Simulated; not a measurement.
# Pt2Br: one candidate of a structure search, part 2 of 2

Where does this trial cell of Pt2Br go when cell and atoms are let free?

DFT PBE, scalar-relativistic, plane waves, PAW. Earlier steps stand in the parts before.

### 5 Variant: ecutwfc 450 eV

File input.yaml:

```yaml
crystal:
  lattice:
    - [0.0, 3.1667739822, 3.1667739822]
    - [3.1667739822, 0.0, 3.1667739822]
    - [3.1667739822, 3.1667739822, 0.0]
  atoms:
    - { symbol: Pt, position: [0.25, 0.25, 0.25], spin: 0.58 }
    - { symbol: Pt, position: [0.5, 0.5, 0.5], spin: 0.52 }
    - { symbol: Br, position: [0.0, 0.0, 0.0], spin: 0.15 }
basis:
  ecutwfc: "450 eV"
kpoints:
  mp_grid: { grid: [12, 12, 12] }
hamiltonian:
  xc: pbe
scf:
  occupations: { method: gaussian, width: 0.1 }
output:
  forces: true
  eigenvalues: true
  stress: true
magnetization:
  spin_polarized: true
```

Launch:

```console
$ dft run input.yaml --threads 1 --pin off --max-ram 2560MiB --backend cpu --events-out ev --progress --plain --runs-dir out
```

Standard output, shortened:

```text
Warning: RAYON_NUM_THREADS=1 ignored (pool sized by the plan → 1); use --threads N
[...]
Pseudopotentials: kind: paw
Pseudopotential: Pt, paw, valence charge 18, recommended cutoff 420 eV (normal), Pt.paw
Pseudopotential: Br, paw, valence charge 7, recommended cutoff 420 eV (normal), Br.paw
Functional definition: PBE
[...]
Crystal: 3 atoms, lattice volume = 63.516 Å³
Basis set: ecut = 450 eV, 1411 PW (Γ), exchange–correlation on 64×64×64 points (8 copies of the dense FFT grid, shifted against one another)
Bands: 27, of which v1, the nominal top of the filled ones, is band 22 counted from 1 (21 counted from 0)
Symmetry: 24 space group operations
Space group: F-43m (ITA 216), of the structure as read, at distance tolerance 4.0e-5 Å
Magnetic group: BNS 216.74 (UNI 1576), of the structure as read, at distance tolerance 4.0e-5 Å
k-points: 72 of 1728 (time reversal used)
[...]
SCF converged after 13 iterations
Magnetization: 1.1804 μB (22.0902 up, 20.9098 down)
Absolute magnetization: 1.2053 μB (∫|ρ↑−ρ↓|, with the PAW one-centre terms)
Spin contamination: 0.0051 ħ² per cell (⟨S²⟩ above its minimum at these occupations)
Per-site moments (μB) at R_I (Å): [(0.5203305529045328, 1.1312840206093842), (0.4684615206066419, 1.1312840206093842), (0.12516674271804576, 1.1312840206093842)]
Free energy (F): -27826.759139 eV
[...]
E sigma→0 (E₀):  -27826.744080 eV
Entropy (-TS):   -0.030118 eV (-10.039 meV/atom)
Fermi energy:    12.922468 eV
[...]
--- Forces (eV/Å), atoms counted from 1 ---
  atom   1  Pt     0.00000000    -0.00000000     0.00000000
  atom   2  Pt    -0.00000000     0.00000000     0.00000000
  atom   3  Br    -0.00000000     0.00000000    -0.00000000
[...]
--- Stress (GPa, compression-positive) ---
       -0.015845       0.000000       0.000000
        0.000000      -0.015845       0.000000
        0.000000       0.000000      -0.015845
  P = ⅓ Tr σ = -0.0158 GPa (-0.158 kbar)
--- Band table (eV; the first three rows and the last of 144) ---
[... band rows left out ...]
[...]
```

Run time: 42 s. Hardware: 1 thread of Arm Neoverse V1, shared host; peak memory 0.52 GiB.

```tsv
run	ending	energy change	pressure (GPa)	gap (eV)	abs. moment (μB)	force (eV/Å)	cycles	time
step 4	converged	0	0.0	0.00	1.21	0.00	-	2.6 min
variant	converged	-0.6 meV/atom	0.0	0.00	1.21	0.00	13	42 s
```

Changing the cutoff moves the energy by -0.6 meV/atom. More plane waves (450 against 420 eV) lower the energy, so the reference carries about that much basis error.

### 6 Results

This closing draws on all 2 parts. Changes of volume or cell count from the first structure of part 1.

| quantity | value |
| --- | --- |
| symmetry at the end (tolerance 0.05 Å) | space group F-43m (No. 216) |
| conventional cell | a = 6.334 Å, b = 6.334 Å, c = 6.334 Å, α = 90.00°, β = 90.00°, γ = 90.00° |
| volume | 21.17 Å³/atom |
| energy over the elements | +0.82 eV/atom |
| gap on the mesh | none (metal) |
| total moment | 1.18 μB/cell |

**Reading.** The space group F-43m (No. 216) is kept, and the volume per atom grows by 3.2 % from the first guess. The formation energy is positive, so the separate elements lie lower. No finished test with a distortion of lower symmetry is shown, so the end may be a saddle point. The runs treat Pt without spin-orbit coupling. Other magnetic orders were not searched.
